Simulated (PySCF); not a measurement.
# Ways to converge the SCF of GaSi (quartet), part 2 of 4

PySCF 2.14.0; each run moves one setting of the base script, with the edits that it forces. Earlier steps stand in the parts before.

### 4 DIIS space 2

Run 2 changes DIIS space: default → 2.

input.py reads:

```python
from pyscf import gto, scf, mcscf

mol = gto.M(
    atom='Ga 0 0 0; Si 0 0 2.204',
    basis='cc-pvdz',
    charge=0,
    spin=3,
    symmetry=True,
    verbose=4,
)
mf = scf.ROHF(mol)
mf.diis_space = 2
mf.kernel()
mc = mcscf.CASSCF(mf, 5, 3)
mc.kernel()
mc.analyze()
mf.dip_moment()
print('orbital energies (hartree):', mf.mo_energy[..., max(0, mol.nelec[1]-3):mol.nelec[0]+3].round(4))
```

The run is started by

```console
$ python input.py
```

The log of the run:

```text
PySCF version 2.14.0

[INPUT] verbose = 4
[INPUT] num. atoms = 2
[INPUT] num. electrons = 45
[INPUT] charge = 0
[INPUT] spin (= nelec alpha-beta = 2S) = 3
[INPUT] symmetry True subgroup None
[INPUT] Mole.unit = angstrom
[INPUT] Symbol           X                Y                Z      unit          X                Y                Z       unit  Magmom
[INPUT]  1 Ga     0.000000000000   0.000000000000   0.000000000000 AA    0.000000000000   0.000000000000   0.000000000000 Bohr   0.0
[INPUT]  2 Si     0.000000000000   0.000000000000   2.204000000000 AA    0.000000000000   0.000000000000   4.164956378541 Bohr   0.0

nuclear repulsion = 104.202772023267
point group symmetry = Coov
symmetry origin: [0.         0.         1.29576421]
symmetry axis x: [1. 0. 0.]
symmetry axis y: [0. 1. 0.]
symmetry axis z: [0. 0. 1.]
num. orbitals of irrep A1 = 19
num. orbitals of irrep E1x = 10
num. orbitals of irrep E1y = 10
num. orbitals of irrep E2x = 3
num. orbitals of irrep E2y = 3
number of shells = 11
number of NR pGTOs = 118
number of NR cGTOs = 45
basis = cc-pvdz
ecp = {}

******** <class 'pyscf.scf.hf_symm.SymAdaptedROHF'> ********
method = SymAdaptedROHF
initial guess = minao
damping factor = 0
level_shift factor = 0
DIIS = <class 'pyscf.scf.diis.CDIIS'>
diis_start_cycle = 1
diis_space = 2
diis_damp = 0
SCF conv_tol = 1e-09
SCF conv_tol_grad = None
SCF max_cycles = 50
direct_scf = True
direct_scf_tol = 1e-13
num. doubly occ = 21  num. singly occ = 3
Freeze 0 electrons in irreps []
    45 free electrons in irreps A1 E1x E1y E2x E2y
Set gradient conv threshold to 3.16228e-05
init E= -2211.58310807269
HOMO (A1) = -0.0739647550833853  LUMO (E1y) = 0.0577433341887058
cycle= 1 E= -2212.06796140101  delta_E= -0.485  |g|= 0.0991  |ddm|= 1.02
HOMO (A1) = -0.15419151807513  LUMO (E1y) = 0.0599102805535557
cycle= 2 E= -2212.08009994811  delta_E= -0.0121  |g|= 0.0431  |ddm|= 0.265
HOMO (E1y) = -0.132745831389908  LUMO (E1y) = 0.0711245342662472
cycle= 3 E= -2212.08137133854  delta_E= -0.00127  |g|= 0.0111  |ddm|= 0.0644
HOMO (E1y) = -0.134070894658186  LUMO (E1y) = 0.0712424056046805
cycle= 4 E= -2212.08159514523  delta_E= -0.000224  |g|= 0.00486  |ddm|= 0.027
HOMO (E1y) = -0.131495424872855  LUMO (E1y) = 0.0711803493344655
cycle= 5 E= -2212.08164027507  delta_E= -4.51e-05  |g|= 0.0027  |ddm|= 0.0163
HOMO (E1y) = -0.132794671623083  LUMO (E1y) = 0.0712572583412657
cycle= 6 E= -2212.08164949676  delta_E= -9.22e-06  |g|= 0.00145  |ddm|= 0.00702
HOMO (E1y) = -0.132547386406912  LUMO (E1y) = 0.0710889763672433
cycle= 7 E= -2212.08165603163  delta_E= -6.53e-06  |g|= 0.000883  |ddm|= 0.00345
HOMO (E1y) = -0.132533507932498  LUMO (E1y) = 0.0710855669700445
cycle= 8 E= -2212.08166051342  delta_E= -4.48e-06  |g|= 0.000711  |ddm|= 0.00323
HOMO (E1y) = -0.132492803120964  LUMO (E1y) = 0.0709670016376293
cycle= 9 E= -2212.08166662083  delta_E= -6.11e-06  |g|= 0.000541  |ddm|= 0.00606
HOMO (E1y) = -0.13256349118384  LUMO (E1y) = 0.0710179469761368
cycle= 10 E= -2212.0816677764  delta_E= -1.16e-06  |g|= 0.000399  |ddm|= 0.00194
HOMO (E1y) = -0.132510713021662  LUMO (E1y) = 0.0709735583781825
cycle= 11 E= -2212.08166847859  delta_E= -7.02e-07  |g|= 0.00035  |ddm|= 0.00113
HOMO (E1y) = -0.132536914004459  LUMO (E1y) = 0.0709778669642963
cycle= 12 E= -2212.08166898384  delta_E= -5.05e-07  |g|= 0.000285  |ddm|= 0.001
HOMO (E1y) = -0.132513856808661  LUMO (E1y) = 0.0709494151656854
cycle= 13 E= -2212.08166975176  delta_E= -7.68e-07  |g|= 0.000237  |ddm|= 0.0018
HOMO (E1y) = -0.13256103675655  LUMO (E1y) = 0.0709611197075197
cycle= 14 E= -2212.08167011725  delta_E= -3.65e-07  |g|= 0.000174  |ddm|= 0.00129
HOMO (E1y) = -0.132527042789763  LUMO (E1y) = 0.0709407143447547
cycle= 15 E= -2212.08167022129  delta_E= -1.04e-07  |g|= 0.000153  |ddm|= 0.000415
HOMO (E1y) = -0.132538928372746  LUMO (E1y) = 0.070942703287136
cycle= 16 E= -2212.08167031305  delta_E= -9.18e-08  |g|= 0.000123  |ddm|= 0.000422
HOMO (E1y) = -0.132531284853401  LUMO (E1y) = 0.0709312547553943
cycle= 17 E= -2212.08167045512  delta_E= -1.42e-07  |g|= 0.000101  |ddm|= 0.000773
HOMO (E1y) = -0.132552547949719  LUMO (E1y) = 0.0709346532296823
cycle= 18 E= -2212.08167054613  delta_E= -9.1e-08  |g|= 6.99e-05  |ddm|= 0.000774
HOMO (E1y) = -0.132535862904103  LUMO (E1y) = 0.0709256242918508
cycle= 19 E= -2212.08167055544  delta_E= -9.31e-09  |g|= 6.13e-05  |ddm|= 0.000137
HOMO (E1y) = -0.132540932503715  LUMO (E1y) = 0.0709264984999214
cycle= 20 E= -2212.08167057049  delta_E= -1.5e-08  |g|= 4.71e-05  |ddm|= 0.000179
HOMO (E1y) = -0.132538789044722  LUMO (E1y) = 0.0709223821929902
cycle= 21 E= -2212.08167059186  delta_E= -2.14e-08  |g|= 3.74e-05  |ddm|= 0.000309
HOMO (E1y) = -0.132547337038167  LUMO (E1y) = 0.0709228201703468
cycle= 22 E= -2212.08167060821  delta_E= -1.64e-08  |g|= 2.4e-05  |ddm|= 0.000406
HOMO (E1y) = -0.132540448696912  LUMO (E1y) = 0.0709195925069371
cycle= 23 E= -2212.08167060796  delta_E= 2.54e-10  |g|= 2.03e-05  |ddm|= 5.94e-05
HOMO (E1y) = -0.132544430685886  LUMO (E1y) = 0.0709209698429052
Extra cycle  E= -2212.08167060964  delta_E= -1.68e-09  |g|= 1.53e-05  |ddm|= 7.34e-05
converged SCF energy = -2212.08167060964

******** <class 'pyscf.mcscf.mc1step_symm.SymAdaptedCASSCF'> ********
CAS (3e+0e, 5o), ncore = 21, nvir = 19
max_cycle_macro = 50
max_cycle_micro = 4
conv_tol = 1e-07
conv_tol_grad = None
orbital rotation max_stepsize = 0.02
orbital rotation threshold for CI restart = 0.01
augmented hessian ah_max_cycle = 30
augmented hessian ah_conv_tol = 1e-12
augmented hessian ah_linear dependence = 1e-14
augmented hessian ah_level shift = 1e-08
augmented hessian ah_start_tol = 2.5
augmented hessian ah_start_cycle = 3
augmented hessian ah_grad_trust_region = 3
kf_trust_region = 3
kf_interval = 4
ci_response_space = 4
ci_grad_trust_region = 3
with_dep4 0
natorb = False
canonicalization = True
sorting_mo_energy = False
ao2mo_level = 2
internal_rotation = False
******** <class 'pyscf.fci.direct_spin1_symm.FCISolver'> ********
max. cycles = 50
conv_tol = 1e-08
davidson only = False
linear dependence = 1e-12
level shift = 0.001
max iter space = 12
nroots = 1
pspace_size = 400
spin = None
CI wfn symmetry = None
Symmetries of active orbitals: A1 E1x E1y E1x E1y
Active space CI wfn symmetry = A2
CASCI E = -2212.08345390714  S^2 = 3.7500000
Set conv_tol_grad to 0.000316228
macro iter   1 ( 21 JK    4 micro), CASSCF E = -2212.08575077674  dE = -2.29686960e-03  S^2 = 3.7500000
               |grad[o]|=0.00535  |grad[c]|=0.0034  |ddm|=0.0155  |maxRot[o]|=0.313
macro iter   2 ( 12 JK    4 micro), CASSCF E = -2212.08593598772  dE = -1.85210980e-04  S^2 = 3.7500000
               |grad[o]|=0.00468  |grad[c]|=0.000541  |ddm|=0.0122  |maxRot[o]|=0.0687
macro iter   3 (  9 JK    4 micro), CASSCF E = -2212.08593714080  dE = -1.15308421e-06  S^2 = 3.7500000
               |grad[o]|=0.00053  |grad[c]|=0.000102  |ddm|=0.00262  |maxRot[o]|=0.00322
macro iter   4 (  3 JK    1 micro), CASSCF E = -2212.08593715605  dE = -1.52449502e-08  S^2 = 3.7500000
               |grad[o]|=7.56e-05  |grad[c]|=3.64e-05  |ddm|=0.000187  |maxRot[o]|=0.000228
1-step CASSCF converged in   4 macro ( 45 JK  13 micro) steps
CASSCF canonicalization
Density matrix diagonal elements [1.         0.98849404 0.98849404 0.01150596 0.01150596]
CASSCF energy = -2212.08593715605
CASCI E = -2212.08593715605  E(CI) = -1.66241172370292  S^2 = 3.7500000
Natural occ [1.         0.98912079 0.98912079 0.01087921 0.01087921]
Natural orbital (expansion on meta-Lowdin AOs) in CAS space
               #1        #2        #3        #4        #5
0 Ga 1s         -0.00051   0.00000   0.00000   0.00000   0.00000
0 Ga 2s         -0.00327   0.00000  -0.00000   0.00000  -0.00000
0 Ga 3s          0.01880  -0.00000  -0.00000  -0.00000  -0.00000
0 Ga 4s          0.31104   0.00000  -0.00000   0.00000   0.00000
0 Ga 5s          0.10218   0.00000   0.00000   0.00000   0.00000
0 Ga 2px         0.00000   0.00021  -0.00000   0.00048  -0.00000
0 Ga 2py         0.00000   0.00000   0.00021   0.00000   0.00048
0 Ga 2pz        -0.00057   0.00000  -0.00000   0.00000  -0.00000
0 Ga 3px         0.00000  -0.00353  -0.00000  -0.00429  -0.00000
0 Ga 3py         0.00000  -0.00000  -0.00353  -0.00000  -0.00429
0 Ga 3pz         0.00415  -0.00000  -0.00000  -0.00000  -0.00000
0 Ga 4px         0.00000   0.51767  -0.00000   0.80639   0.00000
0 Ga 4py        -0.00000  -0.00000   0.51767   0.00000   0.80639
0 Ga 4pz        -0.62853   0.00000   0.00000  -0.00000   0.00000
0 Ga 5px        -0.00000  -0.00495  -0.00000   0.01561   0.00000
0 Ga 5py        -0.00000  -0.00000  -0.00495   0.00000   0.01561
0 Ga 5pz         0.05257   0.00000   0.00000   0.00000   0.00000
0 Ga 3dxy       -0.00000   0.00000   0.00000   0.00000   0.00000
0 Ga 3dyz       -0.00000   0.00000  -0.00463   0.00000   0.00108
0 Ga 3dz^2       0.01318   0.00000  -0.00000   0.00000  -0.00000
0 Ga 3dxz        0.00000  -0.00463   0.00000   0.00108  -0.00000
0 Ga 3dx2-y2     0.00000   0.00000   0.00000   0.00000   0.00000
0 Ga 4dxy        0.00000   0.00000   0.00000   0.00000   0.00000
0 Ga 4dyz       -0.00000  -0.00000   0.08049   0.00000   0.16624
0 Ga 4dz^2      -0.04756   0.00000   0.00000   0.00000   0.00000
0 Ga 4dxz       -0.00000   0.08049  -0.00000   0.16624   0.00000
0 Ga 4dx2-y2     0.00000   0.00000   0.00000   0.00000   0.00000
1 Si 1s         -0.00010   0.00000  -0.00000   0.00000  -0.00000
1 Si 2s          0.00140  -0.00000   0.00000  -0.00000   0.00000
1 Si 3s          0.15919  -0.00000  -0.00000  -0.00000  -0.00000
1 Si 4s          0.07421  -0.00000  -0.00000  -0.00000  -0.00000
1 Si 2px        -0.00000  -0.00158   0.00000   0.00085   0.00000
1 Si 2py         0.00000   0.00000  -0.00158   0.00000   0.00085
1 Si 2pz        -0.00112  -0.00000  -0.00000  -0.00000  -0.00000
1 Si 3px         0.00000   0.84743   0.00000  -0.52768  -0.00000
1 Si 3py         0.00000   0.00000   0.84743  -0.00000  -0.52768
1 Si 3pz         0.67661   0.00000   0.00000   0.00000   0.00000
1 Si 4px        -0.00000   0.02771   0.00000   0.13931  -0.00000
1 Si 4py         0.00000   0.00000   0.02771  -0.00000   0.13931
1 Si 4pz        -0.00244   0.00000   0.00000   0.00000   0.00000
1 Si 3dxy        0.00000   0.00000   0.00000   0.00000   0.00000
1 Si 3dyz       -0.00000  -0.00000  -0.08104   0.00000  -0.15487
1 Si 3dz^2      -0.05936  -0.00000  -0.00000  -0.00000  -0.00000
1 Si 3dxz        0.00000  -0.08104  -0.00000  -0.15487   0.00000
1 Si 3dx2-y2    -0.00000   0.00000   0.00000   0.00000   0.00000
<mo_coeff-mcscf|mo_coeff-hf>  1      1        1.00000000
<mo_coeff-mcscf|mo_coeff-hf>  2      2        1.00000000
<mo_coeff-mcscf|mo_coeff-hf>  3      3        1.00000000
<mo_coeff-mcscf|mo_coeff-hf>  4      4        1.00000000
<mo_coeff-mcscf|mo_coeff-hf>  5      5        1.00000000
<mo_coeff-mcscf|mo_coeff-hf>  6      6        1.00000000
<mo_coeff-mcscf|mo_coeff-hf>  7      7        0.99999984
<mo_coeff-mcscf|mo_coeff-hf>  8      8        0.99999989
<mo_coeff-mcscf|mo_coeff-hf>  9      9        0.99999996
<mo_coeff-mcscf|mo_coeff-hf>  10     10       0.99999996
<mo_coeff-mcscf|mo_coeff-hf>  11     11       0.99999979
<mo_coeff-mcscf|mo_coeff-hf>  12     12       0.99999989
<mo_coeff-mcscf|mo_coeff-hf>  13     13       0.99999999
<mo_coeff-mcscf|mo_coeff-hf>  14     14       0.99999999
<mo_coeff-mcscf|mo_coeff-hf>  15     15       0.99999999
<mo_coeff-mcscf|mo_coeff-hf>  16     16       0.99999999
<mo_coeff-mcscf|mo_coeff-hf>  17     17       0.99999974
<mo_coeff-mcscf|mo_coeff-hf>  18     18       0.99999985
<mo_coeff-mcscf|mo_coeff-hf>  19     19       0.99999985
<mo_coeff-mcscf|mo_coeff-hf>  20     20       0.99999568
<mo_coeff-mcscf|mo_coeff-hf>  21     21       0.99943369
<mo_coeff-mcscf|mo_coeff-hf>  22     22       0.99943368
<mo_coeff-mcscf|mo_coeff-hf>  23     23       0.99992791
<mo_coeff-mcscf|mo_coeff-hf>  24     24       0.99992791
<mo_coeff-mcscf|mo_coeff-hf>  25     25       0.89934443
<mo_coeff-mcscf|mo_coeff-hf>  26     26       0.89934443
<mo_coeff-mcscf|mo_coeff-hf>  27     27       0.99999516
<mo_coeff-mcscf|mo_coeff-hf>  28     28       0.99996689
<mo_coeff-mcscf|mo_coeff-hf>  29     29       0.94212457
<mo_coeff-mcscf|mo_coeff-hf>  30     30       0.94212457
<mo_coeff-mcscf|mo_coeff-hf>  31     31       0.99995884
<mo_coeff-mcscf|mo_coeff-hf>  32     32       0.99995925
<mo_coeff-mcscf|mo_coeff-hf>  33     33       0.99995925
<mo_coeff-mcscf|mo_coeff-hf>  34     34       0.99997629
<mo_coeff-mcscf|mo_coeff-hf>  35     35       0.87324103
<mo_coeff-mcscf|mo_coeff-hf>  35     37      -0.42454547
<mo_coeff-mcscf|mo_coeff-hf>  36     36       0.87324103
<mo_coeff-mcscf|mo_coeff-hf>  36     38      -0.42454547
<mo_coeff-mcscf|mo_coeff-hf>  37     35       0.48416233
<mo_coeff-mcscf|mo_coeff-hf>  37     37       0.81097099
<mo_coeff-mcscf|mo_coeff-hf>  38     36       0.48416233
<mo_coeff-mcscf|mo_coeff-hf>  38     38       0.81097099
<mo_coeff-mcscf|mo_coeff-hf>  39     39       0.99998198
<mo_coeff-mcscf|mo_coeff-hf>  40     40       0.99995926
<mo_coeff-mcscf|mo_coeff-hf>  41     41       0.99995926
<mo_coeff-mcscf|mo_coeff-hf>  42     42       0.99999205
<mo_coeff-mcscf|mo_coeff-hf>  43     43       0.99990346
<mo_coeff-mcscf|mo_coeff-hf>  44     44       0.99990346
<mo_coeff-mcscf|mo_coeff-hf>  45     45       0.99999701
** Largest CI components **
  [alpha occ-orbitals] [beta occ-orbitals]            CI coefficient
  [0 1 2]              []                             -0.993841500606
  [0 3 4]              []                              0.103599413654
 ** Mulliken pop on meta-lowdin orthogonal AOs  **
 ** Mulliken pop  **
pop of  0 Ga 1s           2.00000
pop of  0 Ga 2s           1.99997
pop of  0 Ga 3s           1.99926
pop of  0 Ga 4s           1.64549
pop of  0 Ga 5s           0.01167
pop of  0 Ga 2px          2.00000
pop of  0 Ga 2py          2.00000
pop of  0 Ga 2pz          2.00000
pop of  0 Ga 3px          1.99994
pop of  0 Ga 3py          1.99994
pop of  0 Ga 3pz          1.99996
pop of  0 Ga 4px          0.27222
pop of  0 Ga 4py          0.27222
pop of  0 Ga 4pz          0.70435
pop of  0 Ga 5px          0.00005
pop of  0 Ga 5py          0.00005
pop of  0 Ga 5pz          0.00709
pop of  0 Ga 3dxy         1.99993
pop of  0 Ga 3dyz         1.99986
pop of  0 Ga 3dz^2        1.99950
pop of  0 Ga 3dxz         1.99986
pop of  0 Ga 3dx2-y2      1.99993
pop of  0 Ga 4dxy         0.00006
pop of  0 Ga 4dyz         0.00674
pop of  0 Ga 4dz^2        0.00462
pop of  0 Ga 4dxz         0.00674
pop of  0 Ga 4dx2-y2      0.00006
pop of  1 Si 1s           2.00000
pop of  1 Si 2s           1.99997
pop of  1 Si 3s           1.68581
pop of  1 Si 4s           0.00721
pop of  1 Si 2px          1.99999
pop of  1 Si 2py          1.99999
pop of  1 Si 2pz          1.99999
pop of  1 Si 3px          0.71340
pop of  1 Si 3py          0.71340
pop of  1 Si 3pz          0.92457
pop of  1 Si 4px          0.00098
pop of  1 Si 4py          0.00098
pop of  1 Si 4pz          0.00182
pop of  1 Si 3dxy         0.00000
pop of  1 Si 3dyz         0.00683
pop of  1 Si 3dz^2        0.00872
pop of  1 Si 3dxz         0.00683
pop of  1 Si 3dx2-y2      0.00000
 ** Mulliken atomic charges  **
charge of    0Ga =      0.07050
charge of    1Si =     -0.07050
Mulliken spin population analysis on meta-Lowdin AOs:
 ** Mulliken pop on meta-lowdin orthogonal AOs  **
 ** Mulliken pop  **
pop of  0 Ga 1s           0.00000
pop of  0 Ga 2s           0.00001
pop of  0 Ga 3s           0.00035
pop of  0 Ga 4s           0.09675
pop of  0 Ga 5s           0.01044
pop of  0 Ga 2px          0.00000
pop of  0 Ga 2py          0.00000
pop of  0 Ga 2pz          0.00000
pop of  0 Ga 3px          0.00001
pop of  0 Ga 3py          0.00001
pop of  0 Ga 3pz          0.00002
pop of  0 Ga 4px          0.27214
pop of  0 Ga 4py          0.27214
pop of  0 Ga 4pz          0.39504
pop of  0 Ga 5px          0.00003
pop of  0 Ga 5py          0.00003
pop of  0 Ga 5pz          0.00276
pop of  0 Ga 3dxy         0.00000
pop of  0 Ga 3dyz         0.00002
pop of  0 Ga 3dz^2        0.00017
pop of  0 Ga 3dxz         0.00002
pop of  0 Ga 3dx2-y2      0.00000
pop of  0 Ga 4dxy         0.00000
pop of  0 Ga 4dyz         0.00671
pop of  0 Ga 4dz^2        0.00226
pop of  0 Ga 4dxz         0.00671
pop of  0 Ga 4dx2-y2      0.00000
pop of  1 Si 1s           0.00000
pop of  1 Si 2s           0.00000
pop of  1 Si 3s           0.02534
pop of  1 Si 4s           0.00551
pop of  1 Si 2px          0.00000
pop of  1 Si 2py          0.00000
pop of  1 Si 2pz          0.00000
pop of  1 Si 3px          0.71336
pop of  1 Si 3py          0.71336
pop of  1 Si 3pz          0.45780
pop of  1 Si 4px          0.00097
pop of  1 Si 4py          0.00097
pop of  1 Si 4pz          0.00001
pop of  1 Si 3dxy         0.00000
pop of  1 Si 3dyz         0.00676
pop of  1 Si 3dz^2        0.00352
pop of  1 Si 3dxz         0.00676
pop of  1 Si 3dx2-y2      0.00000
 ** Mulliken atomic charges  **
charge of    0Ga =     29.93436
charge of    1Si =     12.06564
spop of 0 Ga 1s         0.00000
spop of 0 Ga 2s         0.00001
spop of 0 Ga 3s         0.00035
spop of 0 Ga 4s         0.09675
spop of 0 Ga 5s         0.01044
spop of 0 Ga 2px        0.00000
spop of 0 Ga 2py        0.00000
spop of 0 Ga 2pz        0.00000
spop of 0 Ga 3px        0.00001
spop of 0 Ga 3py        0.00001
spop of 0 Ga 3pz        0.00002
spop of 0 Ga 4px        0.27214
spop of 0 Ga 4py        0.27214
spop of 0 Ga 4pz        0.39504
spop of 0 Ga 5px        0.00003
spop of 0 Ga 5py        0.00003
spop of 0 Ga 5pz        0.00276
spop of 0 Ga 3dxy       0.00000
spop of 0 Ga 3dyz       0.00002
spop of 0 Ga 3dz^2      0.00017
spop of 0 Ga 3dxz       0.00002
spop of 0 Ga 3dx2-y2    0.00000
spop of 0 Ga 4dxy       0.00000
spop of 0 Ga 4dyz       0.00671
spop of 0 Ga 4dz^2      0.00226
spop of 0 Ga 4dxz       0.00671
spop of 0 Ga 4dx2-y2    0.00000
spop of 1 Si 1s         0.00000
spop of 1 Si 2s         0.00000
spop of 1 Si 3s         0.02534
spop of 1 Si 4s         0.00551
spop of 1 Si 2px        0.00000
spop of 1 Si 2py        0.00000
spop of 1 Si 2pz        0.00000
spop of 1 Si 3px        0.71336
spop of 1 Si 3py        0.71336
spop of 1 Si 3pz        0.45780
spop of 1 Si 4px        0.00097
spop of 1 Si 4py        0.00097
spop of 1 Si 4pz        0.00001
spop of 1 Si 3dxy       0.00000
spop of 1 Si 3dyz       0.00676
spop of 1 Si 3dz^2      0.00352
spop of 1 Si 3dxz       0.00676
spop of 1 Si 3dx2-y2    0.00000
Mulliken atomic spins:
spin of  0Ga =      1.06564
spin of  1Si =      1.93436
Dipole moment(X, Y, Z, Debye):  0.00000,  0.00000, -1.16640
orbital energies (hartree): [-1.2233 -0.6225 -0.3897 -0.1355 -0.1325 -0.1325  0.0709  0.0709  0.1573]
```

Run time: 2.2 s. Hardware: 1 thread, shared host.

Result: E(SCF) = -2212.081671 Eh (no change), 23 cycles, E(CAS) − E(SCF) = -0.00427 Eh, μ = 1.17 D (of the SCF density).

Natural occupations of the active orbitals: 1.00, 0.99, 0.99, 0.01, 0.01. All lie within 0.1 of a whole number.

(Continued in part 3 of 4.)
